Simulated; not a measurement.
# BHLYP/6-31G(d) (spherical functions) run of [SiH3O4]− (SMILES [O-][Si](O)(O)O)

Aim: the energy change on altering one bond length of [SiH3O4]− at BHLYP/6-31G* (spherical functions), from 2 runs. 

The calculation is run with an electronic-structure code.

13 further runs of the same task are left out: 10 that didn't finish, 3 set aside as unsound or not needed. Runs told in other sessions of the task aren't counted.

## 1. The molecule

[SiH3O4]−: 8 atoms, total charge -1, spin state singlet. As SMILES, `[O-][Si](O)(O)O`. Geometry: relaxed at PBE0-D4/def2-TZVPD. This is one conformer, not always the lowest.

Bond lengths: O1–Si2 1.558 Å, Si2–O3 1.684 Å, Si2–O4 1.684 Å, Si2–O5 1.684 Å, O3–H6 0.959 Å, O4–H7 0.959 Å, O5–H8 0.959 Å. Angles: O1–Si2–O3 115.2°, O1–Si2–O4 115.2°, O1–Si2–O5 115.2°, O3–Si2–O4 103.2°, O3–Si2–O5 103.2°, O4–Si2–O5 103.2°, Si2–O3–H6 107.0°, Si2–O4–H7 107.0°, Si2–O5–H8 107.0°.

## 2. A single-point energy at BHLYP/6-31G(d) (spherical functions)

File run.yaml:

```yaml
crystal:
  periodic: [false, false, false]
  atoms:
    - {symbol: O, position_ang: [-1.413500, 0.197800, 0.825000]}
    - {symbol: Si, position_ang: [-0.078000, 0.010900, 0.045600]}
    - {symbol: O, position_ang: [1.319300, 0.127500, 0.978800]}
    - {symbol: O, position_ang: [0.191900, 1.122100, -1.191000]}
    - {symbol: O, position_ang: [0.099000, -1.475100, -0.727300]}
    - {symbol: H, position_ang: [1.074100, 0.563800, 1.796600]}
    - {symbol: H, position_ang: [-0.653700, 1.525800, -1.393900]}
    - {symbol: H, position_ang: [-0.539100, -2.072800, -0.333900]}
basis:
  gaussian:
    orbitals: 6-31G_st_-spherical.json
total_charge: -1
hamiltonian:
  xc: {name: BHLYP}
accuracy: high
output: {orbitals: {seedname: orbitals}}
```

The basis set 6-31G* is read from a file made from the Basis Set Exchange's data (not shown).

On the command line:

```sh
$ dft run run.yaml --threads 1 --pin off --max-ram 2610MiB --events-out events.jsonl --progress --plain --runs-dir runs
```

Standard output:

```text
Warning: RAYON_NUM_THREADS=1 ignored (pool sized by the plan → 1); use --threads N
Functional definition: BHLYP
  name "BHLYP"
  parameter a = 0.5
  exchange = (1 - a)*b88_x + a*exact_x
  correlation = lyp_c
1756 factors; integrals over basis functions are off by at most 3.6e-9 eV
mean field evaluation 1: about -16109.5008 eV, gradient 5.6e1 eV
mean field evaluation 2: about -16107.5847 eV, gradient 6.5e1 eV
mean field evaluation 4: about -16114.9720 eV, gradient 2.2e0 eV
mean field evaluation 8: about -16115.0619 eV, gradient 4.8e-2 eV
mean field evaluation 16: about -16115.0619 eV, gradient 7.3e-6 eV
mean field -16115.06187252 eV, -592.2176006340 hartree, gradient 3.8e-8 eV, S^2 0.000000; 0 other end points of the search recorded, 0 dependent functions left out
reference -16115.06189810 eV, -592.2176015738 hartree; 25, 25 occupied and 55, 55 virtual orbitals, 1756 factors
Total energy: -16115.06189810 eV, -592.2176015738 hartree
```

Run time: 6.9 s. Hardware: 1 thread of Arm Neoverse V2, shared host; peak memory 0.26 GiB.

## 3. The distorted shape at the same level

File run.yaml:

```yaml
crystal:
  periodic: [false, false, false]
  atoms:
    - {symbol: O, position_ang: [-1.623130, 0.180307, 0.684997]}
    - {symbol: Si, position_ang: [-0.287630, -0.006593, -0.094403]}
    - {symbol: O, position_ang: [1.319300, 0.127500, 0.978800]}
    - {symbol: O, position_ang: [-0.017730, 1.104607, -1.331003]}
    - {symbol: O, position_ang: [-0.110630, -1.492593, -0.867303]}
    - {symbol: H, position_ang: [1.074100, 0.563800, 1.796600]}
    - {symbol: H, position_ang: [-0.863330, 1.508307, -1.533903]}
    - {symbol: H, position_ang: [-0.748730, -2.090293, -0.473903]}
basis:
  gaussian:
    orbitals: 6-31G_st_-spherical.json
total_charge: -1
accuracy: high
hamiltonian:
  xc: {name: BHLYP}
output: {orbitals: {seedname: orbitals}}
```

The basis set 6-31G* is read from a file made from the Basis Set Exchange's data (not shown).

On the command line:

```sh
$ dft run run.yaml --threads 1 --pin off --max-ram 2610MiB --events-out events.jsonl --progress --plain --runs-dir runs
```

Standard output:

```text
Warning: RAYON_NUM_THREADS=1 ignored (pool sized by the plan → 1); use --threads N
[... 5 set-up lines as earlier in the session ...]
1747 factors; integrals over basis functions are off by at most 3.4e-9 eV
mean field evaluation 1: about -16108.8345 eV, gradient 5.6e1 eV
mean field evaluation 2: about -16106.5483 eV, gradient 6.7e1 eV
mean field evaluation 4: about -16114.3908 eV, gradient 2.4e0 eV
mean field evaluation 8: about -16114.4805 eV, gradient 1.7e-1 eV
mean field evaluation 16: about -16114.4806 eV, gradient 3.9e-5 eV
mean field -16114.48059361 eV, -592.1962390280 hartree, gradient 8.1e-8 eV, S^2 0.000000; 0 other end points of the search recorded, 0 dependent functions left out
reference -16114.48061924 eV, -592.1962399697 hartree; 25, 25 occupied and 55, 55 virtual orbitals, 1747 factors
Total energy: -16114.48061924 eV, -592.1962399697 hartree
```

Wall time 6.9 s (1 thread of Arm Neoverse V2, shared host); peak memory 0.26 GiB.

## 4. Summary of results

At BHLYP/6-31G* (spherical functions):

| quantity | value |
| --- | --- |
| first shape: total energy | -592.21760 Eh |
| first shape: HOMO energy | -2.58 eV |
| first shape: LUMO energy | 7.51 eV |
| first shape: HOMO–LUMO gap (to an unbound level, set by the basis) | 10.09 eV |
| distorted shape: total energy | -592.19624 Eh |
| distorted shape: HOMO energy | -2.89 eV |
| distorted shape: LUMO energy | 7.19 eV |
| distorted shape: HOMO–LUMO gap (to an unbound level, set by the basis) | 10.08 eV |
| energy change with the Si2–O3 bond stretched from 1.684 to 1.937 Å | 0.581 eV |

With the Si2–O3 bond stretched from 1.684 to 1.937 Å the energy rises by 0.58 eV (56.1 kJ/mol). The first shape isn't relaxed at this level, so the change isn't measured from a minimum.
